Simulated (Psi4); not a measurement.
**AlSiNH6O (SMILES O[SiH2][NH][AlH2]): MP2/6-31G(d) (spherical functions)**

Aim: the energy change on altering one bond length of AlSiNH6O at MP2/6-31G* (spherical functions), from 2 runs. 

The results are computed with Psi4 1.11.

3 further runs of the same task are left out: 3 set aside as unsound or not needed.

### Step 1. The system as given

AlSiNH6O: 10 atoms, total charge 0, spin state singlet. SMILES: `O[SiH2][NH][AlH2]`. Geometry: relaxed at PBE0-D4/def2-TZVP. This is one conformer, not always the lowest.

Bond lengths: O1–Si2 1.650 Å, Si2–N3 1.711 Å, N3–Al4 1.785 Å, O1–H5 0.958 Å, Si2–H6 1.486 Å, Si2–H7 1.491 Å, N3–H8 1.013 Å, Al4–H9 1.580 Å, Al4–H10 1.583 Å. Some angles: O1–Si2–N3 109.6°, Si2–N3–Al4 128.8°, O1–Si2–H6 111.3°, O1–Si2–H7 107.7°, N3–Si2–H6 106.5°, N3–Si2–H7 112.1°, Si2–O1–H5 117.1°, Si2–N3–H8 114.7°, Al4–N3–H8 116.5°, N3–Al4–H9 118.3°.

### Step 2. The energy at MP2/6-31G(d) (spherical functions)

Input file job.dat:

```
memory 2200 MB

molecule geom {
  0 1
  O
  Si 1 R2
  N 2 R3 1 A3
  Al 3 R4 2 A4 1 D4
  H 1 R5 2 A5 3 D5
  H 2 R6 1 A6 5 D6
  H 2 R7 6 A7 3 D7
  H 3 R8 2 A8 6 D8
  H 4 R9 3 A9 8 D9
  H 4 R10 9 A10 3 D10

  R2 = 1.649713
  R3 = 1.710599
  A3 = 109.55935
  R4 = 1.784819
  A4 = 128.78127
  D4 = -108.97112
  R5 = 0.958065
  A5 = 117.09347
  D5 = -154.70439
  R6 = 1.485803
  A6 = 111.28787
  D6 = 87.74533
  R7 = 1.491382
  A7 = 109.68107
  D7 = -121.50782
  R8 = 1.012732
  A8 = 114.66012
  D8 = -172.29269
  R9 = 1.579797
  A9 = 118.34447
  D9 = -178.30513
  R10 = 1.58314
  A10 = 124.3184
  D10 = 179.37586
  symmetry c1
  no_reorient
  no_com
}

set basis 6-31G*
set puream true
set e_convergence 1e-09
set d_convergence 1e-08
set scf_type pk
set num_frozen_docc 12
set mp2_type conv

energy('mp2')
```

Command:

```
$ psi4 -i job.dat -o job.out -n 1
```

job.out:

```text
[...]
  Running in c1 symmetry.
[...]
  Nuclear repulsion =  207.762865747982545
[...]
  Multiplicity = 1
[...]
  Nalpha       = 24
  Nbeta        = 24
[...]
    Number of basis functions: 76
[...]
   @RHF iter   1:  -663.53983045948110   -1.00493e+00   7.95546e-03 ADIIS/DIIS
[...]
   @RHF iter  11:  -663.70995895885630   -7.73070e-12   6.84268e-09 DIIS
[...]
    Orbital Energies [Eh]
    ---------------------
    Doubly Occupied:
       1A    -68.786964     2A    -58.455199     3A    -20.551169
       4A    -15.527396     5A     -6.140909     6A     -4.882985
       7A     -4.247710     8A     -4.247267     9A     -4.246906
      10A     -3.198053    11A     -3.195596    12A     -3.194869
      13A     -1.332672    14A     -1.106652    15A     -0.741417
      16A     -0.652909    17A     -0.618543    18A     -0.570213
      19A     -0.536075    20A     -0.509554    21A     -0.470076
      22A     -0.449250    23A     -0.425889    24A     -0.408261
[...]
  @RHF Final Energy:  -663.70995895885630
   => Energetics <=
    Nuclear Repulsion Energy =            207.7628657479825449
    One-Electron Energy =               -1333.9525760087262825
    Two-Electron Energy =                 462.4797513018874611
    Total Energy =                       -663.7099589588563049
[...]
 Multipole Moments:
 ------------------------------------------------------------------------------------
     Multipole            Electronic (a.u.)      Nuclear  (a.u.)        Total (a.u.)
 ------------------------------------------------------------------------------------
 L = 1.  Multiply by 2.5417464519 to convert [e a0] to [Debye]
 Dipole X            :         -0.3244095            0.8328509            0.5084414
 Dipole Y            :         -1.6931488            1.9409121            0.2477633
 Dipole Z            :         -0.1656913            0.1449328           -0.0207585
 Magnitude           :                                                    0.5659773
[...]
	SCS-MP2 Total Energy (a.u.)        :  -664.17676905382973
	SOS-MP2 Total Energy (a.u.)        :  -664.17469405720726
	SCSN-MP2 Total Energy (a.u.)       :  -663.90966888866114
[...]
	SOS-PI-MP2 Total Energy (a.u.)     :  -664.21044291092664
[...]
	MP2 Total Energy (a.u.)            :  -664.18091904707489
[...]
```

Wall time 3.6 s (1 thread of Intel Xeon 6975P-C (Granite Rapids), shared host); peak memory 0.33 GiB.

### Step 3. The distorted shape, same level

Input file calc.dat:

```
memory 2200 MB

molecule {
  O
  Si 1 R2
  N 2 R3 1 A3
  Al 3 R4 2 A4 1 D4
  H 1 R5 2 A5 3 D5
  H 2 R6 1 A6 5 D6
  H 2 R7 6 A7 3 D7
  H 3 R8 2 A8 6 D8
  H 4 R9 3 A9 8 D9
  H 4 R10 9 A10 3 D10

  R2 = 1.649713
  R3 = 1.710599
  A3 = 109.55935
  R4 = 1.784819
  A4 = 128.78127
  D4 = -108.97112
  R5 = 0.958065
  A5 = 117.09347
  D5 = -154.70439
  R6 = 1.485803
  A6 = 111.28787
  D6 = 87.74533
  R7 = 1.491382
  A7 = 109.68107
  D7 = -121.50782
  R8 = 1.3166
  A8 = 114.66012
  D8 = -172.29271
  R9 = 1.579797
  A9 = 118.34447
  D9 = -178.30511
  R10 = 1.58314
  A10 = 124.3184
  D10 = 179.37586
  symmetry c1
  no_reorient
  no_com
}

set globals {
  basis 6-31G*
  puream true
  e_convergence 1e-09
  d_convergence 1e-08
  scf_type pk
  num_frozen_docc 12
  mp2_type conv
}

energy_value, wavefunction = energy('mp2', return_wfn=True)
print_variables()
```

Command:

```
$ psi4 -i calc.dat -o calc.out -n 1
```

calc.out:

```text
[...]
  Running in c1 symmetry.
[...]
  Nuclear repulsion =  206.269179366413624
[...]
  Multiplicity = 1
[...]
  Nalpha       = 24
  Nbeta        = 24
[...]
    Number of basis functions: 76
[...]
   @RHF iter   1:  -663.47701686442531   -1.14489e+00   8.03534e-03 ADIIS/DIIS
[...]
   @RHF iter  12:  -663.66119107358509   -2.72848e-12   2.73007e-09 DIIS
[...]
    Orbital Energies [Eh]
    ---------------------
    Doubly Occupied:
       1A    -68.787237     2A    -58.455505     3A    -20.550166
       4A    -15.554280     5A     -6.140981     6A     -4.882990
       7A     -4.247818     8A     -4.247336     9A     -4.246968
      10A     -3.198081    11A     -3.195654    12A     -3.194848
      13A     -1.331654    14A     -1.068120    15A     -0.733764
      16A     -0.640803    17A     -0.585697    18A     -0.561739
      19A     -0.527295    20A     -0.504321    21A     -0.468815
      22A     -0.445008    23A     -0.424106    24A     -0.406870
[...]
  @RHF Final Energy:  -663.66119107358509
   => Energetics <=
    Nuclear Repulsion Energy =            206.2691793664136242
    One-Electron Energy =               -1331.0606285534724975
    Two-Electron Energy =                 461.1302581134737579
    Total Energy =                       -663.6611910735850870
[...]
 Multipole Moments:
 ------------------------------------------------------------------------------------
     Multipole            Electronic (a.u.)      Nuclear  (a.u.)        Total (a.u.)
 ------------------------------------------------------------------------------------
 L = 1.  Multiply by 2.5417464519 to convert [e a0] to [Debye]
 Dipole X            :         -0.5274303            1.0582304            0.5308001
 Dipole Y            :         -1.5638504            1.8034727            0.2396223
 Dipole Z            :         -0.1204143            0.0933143           -0.0271000
 Magnitude           :                                                    0.5830112
[...]
	SCS-MP2 Total Energy (a.u.)        :  -664.13683894332235
	SOS-MP2 Total Energy (a.u.)        :  -664.09853856722566
	SCSN-MP2 Total Energy (a.u.)       :  -663.86341705937502
[...]
	SOS-PI-MP2 Total Energy (a.u.)     :  -664.17142981616576
[...]
	MP2 Total Energy (a.u.)            :  -664.14054844657528
[...]
```

Run time: 3.3 s. Hardware: 1 thread of Intel Xeon 6975P-C (Granite Rapids), shared host; peak memory 0.33 GiB.

### Step 4. Outcome

At MP2/6-31G* (spherical functions), 12 core orbitals frozen:

| quantity | value |
| --- | --- |
| first shape: total energy | -664.18092 Eh |
| first shape: HOMO energy (Hartree–Fock orbitals) | -11.11 eV |
| first shape: LUMO energy (Hartree–Fock orbitals) | 1.85 eV |
| first shape: HOMO–LUMO gap (Hartree–Fock orbitals) | 12.96 eV |
| first shape: correlation energy (12 core orbitals frozen) | -471.0 mEh |
| distorted shape: total energy | -664.14055 Eh |
| distorted shape: HOMO energy (Hartree–Fock orbitals) | -11.07 eV |
| distorted shape: LUMO energy (Hartree–Fock orbitals) | 1.88 eV |
| distorted shape: HOMO–LUMO gap (Hartree–Fock orbitals) | 12.95 eV |
| distorted shape: correlation energy (12 core orbitals frozen) | -479.4 mEh |
| energy change with the N3–H8 bond stretched from 1.013 to 1.317 Å | 1.099 eV |

What this shows: With the N3–H8 bond stretched from 1.013 to 1.317 Å the energy rises by 1.10 eV (106 kJ/mol). The first shape isn't relaxed at this level, so the change isn't measured from a minimum.
